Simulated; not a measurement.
# Be2B: stress in a strained cell

Be2B is deformed so: zz strain of -1 %. What stress and forces result, by LAPW, PAW and all-electron datasets made for the crystal?

Computed with an electronic-structure code (DFT PBEsol, scalar-relativistic, unless a step's input says otherwise).

### Step 1. The structure to begin with

The structure is cubic, space group Fm-3m (No. 225). Conventional cell: a = 4.670 Å, b = 4.670 Å, c = 4.670 Å, α = 90.00°, β = 90.00°, γ = 90.00°. Around Be (site symmetry -43m) lie 4 B at 2.02 Å. Around B (site symmetry m-3m) lie 8 Be at 2.02 Å.

Structure file:

```xyz
3
Lattice="0.0000 2.3350 2.3350 2.3350 0.0000 2.3350 2.3350 2.3350 0.0000" Properties=species:S:1:pos:R:3 pbc="T T T"
Be    1.1675    1.1675    1.1675
Be    3.5025    3.5025    3.5025
B     0.0000    0.0000    0.0000
```

Atoms are numbered in the order of the input: Be1, Be2, B3.

### Step 2. The deformed structure

Space group Fm-3m before, I4/mmm after.

### Step 3. Full-potential LAPW

The input, input.yaml:

```yaml
crystal:
  lattice:
    - [0.0, 2.335, 2.31165]
    - [2.335, 0.0, 2.31165]
    - [2.335, 2.335, 0.0]
  atoms:
    - { symbol: Be, position: [0.25, 0.25, 0.25] }
    - { symbol: Be, position: [0.75, 0.75, 0.75] }
    - { symbol: B, position: [0.0, 0.0, 0.0] }
kpoints:
  mp_grid: { grid: [12, 12, 12] }
  band_path:
    path:
      - [0.0, 0.0, 0.0]
      - [0.0, 0.5, 0.5]
      - [0.25, 0.75, 0.5]
      - [0.0, 0.5, 0.0]
      - [0.0, 0.0, 0.0]
      - [0.5, 0.5, 0.0]
      - [0.3775380063, 0.6224619937, 0.0]
      - [-0.3775380063, 0.3775380063, 0.0]
      - [0.0, 0.0, 0.0]
    npoints: 5
scf:
  occupations: { method: fermi_dirac, width: 0.03 }
hamiltonian:
  xc: pbesol
  pseudopotentials: { kind: all_electron, lapw: { basis_error: 0.001 } }
output:
  forces: true
  stress: true
  eigenvalues: true
```

Command:

```sh
$ dft run input.yaml --threads 1 --pin off --max-ram 4096MiB --backend cpu --events-out ev --progress --plain --runs-dir out
```

### Step 4. PAW with frozen cores

The input, input.yaml:

```yaml
crystal:
  lattice:
    - [0.0, 2.335, 2.31165]
    - [2.335, 0.0, 2.31165]
    - [2.335, 2.335, 0.0]
  atoms:
    - { symbol: Be, position: [0.25, 0.25, 0.25] }
    - { symbol: Be, position: [0.75, 0.75, 0.75] }
    - { symbol: B, position: [0.0, 0.0, 0.0] }
kpoints:
  mp_grid: { grid: [12, 12, 12] }
scf:
  occupations: { method: fermi_dirac, width: 0.03 }
hamiltonian:
  xc: pbesol
  pseudopotentials: { kind: paw }
output:
  forces: true
  stress: true
  eigenvalues: true
  efg: { contact_densities: true }
  write_density: true
  write_potential: true
  elf: true
  volumetric_format: npy
```

### Step 5. Datasets made for this crystal

Changes to input.yaml since step 4:

```diff
@@ -15,3 +15,3 @@
   xc: pbesol
-  pseudopotentials: { kind: paw }
+  pseudopotentials: { kind: all_electron, datasets: crystal }
 output:
@@ -21,5 +21 @@
   efg: { contact_densities: true }
-  write_density: true
-  write_potential: true
-  elf: true
-  volumetric_format: npy
```

(Steps that only read results are left out.)

What does the calculation give? Wanted: pressure; largest shear or deviatoric stress.

The runs gave:

| quantity | value |
| --- | --- |
| pressure | LAPW -8.83, PAW -8.75, crystal datasets -8.83 GPa |
| largest shear or deviatoric stress (LAPW) | 1.44 GPa |

**Reading.** The largest part of the stress beyond the pressure is 1.44 GPa in size, in the zz component; the atoms are carried along and not relaxed. No run of the undeformed cell stands beside it, so the pressure holds what the given cell had before the change. PAW: stress within 0.08 GPa of LAPW. Crystal datasets: stress within 0.01 GPa of LAPW.

Timing: 3 timed runs behind this (inputs of 3 atoms) took 2.9 to 9.4 s of wall time each, on one thread of Arm Neoverse V2. The hosts were shared, so the times are rough. The program was a development build.
